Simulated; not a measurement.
# BeZn2O3: a trial structure relaxed, part 2 of 2

Where does this trial cell of BeZn2O3 go when cell and atoms are let free?

DFT PBE, scalar-relativistic, plane waves, PAW. Earlier steps stand in the parts before.

**4. Another rough relaxation**

The end of the coarse run is made exact in the group found at a tolerance of 0.06 Å and reduced to its primitive cell.

Input file input.yaml:

```yaml
crystal:
  lattice:
    - [2.8889755011, 0.0, 0.0]
    - [-1.4444877505, 2.5019261748, 0.0]
    - [0.0, 0.0, 7.291767585]
  atoms:
    - { symbol: Be, position: [0.0, 0.0, 0.0] }
    - { symbol: Zn, position: [0.3333333333, 0.6666666667, 0.6792681758] }
    - { symbol: Zn, position: [0.6666666667, 0.3333333333, 0.3207318242] }
    - { symbol: O, position: [0.0, 0.0, 0.5] }
    - { symbol: O, position: [0.3333333333, 0.6666666667, 0.1372238519] }
    - { symbol: O, position: [0.6666666667, 0.3333333333, 0.8627761481] }
basis:
  ecutwfc: 420
kpoints:
  mp_grid: { grid: [6, 6, 4] }
hamiltonian:
  xc: pbe
scf:
  occupations: { method: gaussian, width: 0.1 }
  lower_state_search: "off"
output:
  forces: true
  stress: true
  eigenvalues: true
relax:
  adjacent_minimum: "off"
  f_tol: 0.04
  max_steps: 70
  cell: { stress_tol: 0.4 }
```

Launch:

```console
$ dft run input.yaml --threads 1 --pin off --max-ram 2560MiB --backend cpu --events-out ev --progress --plain --runs-dir out
```

What it wrote (excerpt; [...] marks lines left out):

```text
Warning: RAYON_NUM_THREADS=1 ignored (pool sized by the plan → 1); use --threads N
[...]
Pseudopotentials: kind: paw
Pseudopotential: Be, paw, valence charge 2, recommended cutoff 420 eV (normal), Be.paw
Pseudopotential: Zn, paw, valence charge 12, recommended cutoff 420 eV (normal), Zn.paw
Pseudopotential: O, paw, valence charge 6, recommended cutoff 420 eV (normal), O.paw
Functional definition: PBE
[...]
Crystal: 6 atoms, lattice volume = 52.705 Å³
Basis set: ecut = 420 eV, 1033 PW (Γ), exchange–correlation on 40×40×100 points (8 copies of the dense FFT grid, shifted against one another)
Bands: 28, of which v1, the nominal top of the filled ones, is band 22 counted from 1 (21 counted from 0)
Symmetry: 12 space group operations
Space group: P-3m1 (ITA 164), of the structure as read, at distance tolerance 3.7e-5 Å
k-points: 24 of 144
[...]
       -0.000000       0.058755      -0.000000
       -0.000000      -0.000000       0.101713
  P = ⅓ Tr σ = 0.0731 GPa (0.731 kbar)
--- Band table (eV; the first three rows and the last of 24) ---
[... band rows left out ...]
[...]
--- Relaxed structure (1 steps of the walk, 1 accepted, 1 SCFs on fresh bases) ---
  F+E_penalty+E_count = -8434.53623015 eV   max|allowed force component| = 1.272e-2 eV/Å   (the final SCF, on the basis selected at the relaxed cell)
  cell:  # Å, volume = 52.7049 Å³
    - [2.8889755010633507, -2.886753788724641e-11, 0.0]
    - [-1.4444877505066753, 2.501926174846173, 0.0]
    - [0.0, 0.0, 7.291767585]
  atoms:
    - { symbol: Be, position: [0.0, 0.0, 0.0] }
    - { symbol: Zn, position: [0.33333333333333326, 0.6666666666666665, 0.6792681757999999] }
    - { symbol: Zn, position: [0.6666666666666666, 0.33333333333333326, 0.32073182419999996] }
    - { symbol: O, position: [0.0, 0.0, 0.49999999999999994] }
    - { symbol: O, position: [0.33333333333333326, 0.6666666666666665, 0.13722385189999997] }
    - { symbol: O, position: [0.6666666666666666, 0.33333333333333326, 0.8627761480999999] }
```

It took 5.9 s on 1 thread of AMD EPYC 7R43 (Zen 3), shared host; peak memory 0.4 GiB.

Relaxation path:

| step | E - E(step 1) (eV/cell) | largest force component (eV/Å) | pressure (GPa) | volume (Å³) |
| --- | --- | --- | --- | --- |
| 1 | 0.0000 | 0.0128 | 0.07 | 52.70 |
| 2 | 0.0000 | 0.0127 | 0.07 | 52.70 |

Step 1 is the start. Step 2 repeats the geometry before it on a plane-wave basis chosen anew for that cell, so its energy need not be comparable with the rows above.

|  | before | after | change |
| --- | --- | --- | --- |
| a (Å) | 2.889 | 2.889 | 0.0 % |
| b (Å) | 2.889 | 2.889 | 0.0 % |
| c (Å) | 7.292 | 7.292 | 0.0 % |
| volume (Å³/atom) | 8.78 | 8.78 | 0.0 % |
| shortest distance (Å) | 1.945 | 1.945 | 0.0 % |
| space group (0.01 Å) | P-3m1 | P-3m1 | same |

Forces and stress were held to the start's 12 operations: a distortion of lower symmetry was not tested.

**5. Relaxation on the finer mesh**

The end of the coarse run is made exact in the group found at a tolerance of 0.06 Å and reduced to its primitive cell.

Changes to input.yaml since step 4:

```diff
@@ -15,3 +15,3 @@
 kpoints:
-  mp_grid: { grid: [6, 6, 4] }
+  mp_grid: { grid: [12, 12, 4] }
 hamiltonian:
@@ -19,4 +19,3 @@
 scf:
-  occupations: { method: gaussian, width: 0.1 }
-  lower_state_search: "off"
+  occupations: { method: gaussian, width: 0.02 }
 output:
@@ -25,6 +24,10 @@
   eigenvalues: true
+  write_density: true
+  write_potential: true
+  elf: true
+  volumetric_format: npy
 relax:
   adjacent_minimum: "off"
-  f_tol: 0.04
-  max_steps: 70
-  cell: { stress_tol: 0.4 }
+  f_tol: 0.01
+  max_steps: 80
+  cell: { stress_tol: 0.05 }
```

Launch:

```console
$ dft run input.yaml --threads 1 --pin off --max-ram 2560MiB --backend cpu --events-out ev --progress --plain --runs-dir out
```

What it wrote (excerpt; [...] marks lines left out):

```text
Warning: RAYON_NUM_THREADS=1 ignored (pool sized by the plan → 1); use --threads N
[...]
Pseudopotentials: kind: paw
Pseudopotential: Be, paw, valence charge 2, recommended cutoff 420 eV (normal), Be.paw
Pseudopotential: Zn, paw, valence charge 12, recommended cutoff 420 eV (normal), Zn.paw
Pseudopotential: O, paw, valence charge 6, recommended cutoff 420 eV (normal), O.paw
Functional definition: PBE
[...]
Crystal: 6 atoms, lattice volume = 52.705 Å³
Basis set: ecut = 420 eV, 1033 PW (Γ), exchange–correlation on 40×40×100 points (8 copies of the dense FFT grid, shifted against one another)
Bands: 28, of which v1, the nominal top of the filled ones, is band 22 counted from 1 (21 counted from 0)
Symmetry: 12 space group operations
Space group: P-3m1 (ITA 164), of the structure as read, at distance tolerance 3.7e-5 Å
k-points: 69 of 576
[...]
[... band rows left out ...]
[...]
--- Relaxed structure (3 steps of the walk, 3 accepted, 1 SCFs on fresh bases) ---
  F+E_penalty+E_count = -8434.53886243 eV   max|allowed force component| = 4.307e-4 eV/Å   (the final SCF, on the basis selected at the relaxed cell)
  cell:  # Å, volume = 52.7252 Å³
    - [2.8891345202345073, -2.886912686344784e-11, 1.2176484496838936e-19]
    - [-1.4445672600922523, 2.5020638894880842, -6.088242248419611e-20]
    - [3.073341913790049e-19, -3.074024663578384e-30, 7.293763570076846]
  atoms:
    - { symbol: Be, position: [-9.592517474581022e-36, -9.563767631001641e-37, 1.8111358157653425e-71] }
    - { symbol: Zn, position: [0.33333333333333337, 0.6666666666666667, 0.6792506629076367] }
    - { symbol: Zn, position: [0.6666666666666666, 0.3333333333333333, 0.3207493370923635] }
    - { symbol: O, position: [-1.2037062152420224e-35, -9.313188566175885e-37, 0.5] }
    - { symbol: O, position: [0.33333333333333337, 0.6666666666666667, 0.1371390865151323] }
    - { symbol: O, position: [0.6666666666666666, 0.3333333333333333, 0.8628609134848678] }
```

It took 32 s on 1 thread of AMD EPYC 7R43 (Zen 3), shared host; peak memory 0.44 GiB.

Step by step:

```
step  E - E(step 1) (eV/cell)  largest force component (eV/Å)  pressure (GPa)  volume (Å³)
   1                   0.0000                          0.0129            0.08        52.70
   2                   0.0000                          0.0050            0.04        52.72
   3                   0.0001                          0.0004            0.00        52.73
   4                   0.0000                          0.0004            0.00        52.73
```

Step 1 is the start. Step 4 repeats the geometry before it on a plane-wave basis chosen anew for that cell, so its energy need not be comparable with the rows above.

|  | before | after | change |
| --- | --- | --- | --- |
| a (Å) | 2.889 | 2.889 | 0.0 % |
| b (Å) | 2.889 | 2.889 | 0.0 % |
| c (Å) | 7.292 | 7.294 | 0.0 % |
| volume (Å³/atom) | 8.78 | 8.79 | 0.0 % |
| shortest distance (Å) | 1.945 | 1.945 | 0.0 % |
| space group (0.01 Å) | P-3m1 | P-3m1 | same |

The run keeps the 12 symmetry operations of the start, so it could not have lowered the symmetry.

Density in a lattice plane of the grid's cell (edges 2.89 and 7.29 Å, at 0.333 of the third edge), which holds Zn and O.

Ten even steps from ' ' (0.08 e/Å³) to '@' (29.11 e/Å³):
```
                    
            ......  
          ..::::..  
            ....    
                    
                    
                    
                    
                    
                    
                    
                    
          ..**%%::  
          ..%%@@::  
            ....    
                    
                    
                    
                    
                    
```
Columns run along the first of these edges and rows up along the second, over one cell in 10 and 20 even steps from the bottom left corner. Atoms in the plane (fractional): Zn at (0.67, 0.32), O at (0.67, 0.86).

ELF in the same plane.

Values, 12 rows by 6 columns:
```
0.50 0.11 0.50 0.82 0.73 0.82
0.47 0.10 0.47 0.78 0.44 0.78
0.12 0.13 0.12 0.50 0.70 0.50
0.13 0.15 0.13 0.10 0.11 0.10
0.19 0.23 0.19 0.09 0.04 0.09
0.50 0.69 0.50 0.13 0.07 0.13
0.19 0.41 0.19 0.13 0.10 0.13
0.13 0.10 0.13 0.03 0.00 0.03
0.12 0.25 0.12 0.11 0.04 0.11
0.47 0.69 0.47 0.12 0.09 0.12
0.50 0.75 0.50 0.09 0.03 0.09
0.12 0.19 0.12 0.26 0.44 0.26
```
Columns run along the first of these edges and rows up along the second, over one cell in 6 and 12 even steps from the bottom left corner. Atoms in the plane (fractional): Zn at (0.67, 0.32), O at (0.67, 0.86).

Both are smooth fields of the valence electrons: close to the nuclei they are not physical.

Maxima of ELF outside the ion cores: 0.84 in the shell around O, 0.7 Å from O.

**6. Outcome**

What follows sums up all 2 parts. Changes of volume or cell count from the first structure of part 1.

```
                                                              quantity                                                                       value
                                symmetry at the end (tolerance 0.02 Å)                                                 space group P-3m1 (No. 164)
                                                     conventional cell  a = 2.889 Å, b = 2.889 Å, c = 7.294 Å, α = 90.00°, β = 90.00°, γ = 120.00°
                                                                volume                                                                8.79 Å³/atom
energy over the elements (uncorrected; H, N, O, F and Cl as molecules)                                                               -1.47 eV/atom
                                                       gap on the mesh                                                                     1.97 eV
```

The space group P-3m1 (No. 164) is kept, and the volume per atom shrinks by 17.3 % from the first guess. A negative formation energy is needed for stability but isn't enough; other structures and compounds were not set against it here. No finished test with a distortion of lower symmetry is shown, so the end may be a saddle point.
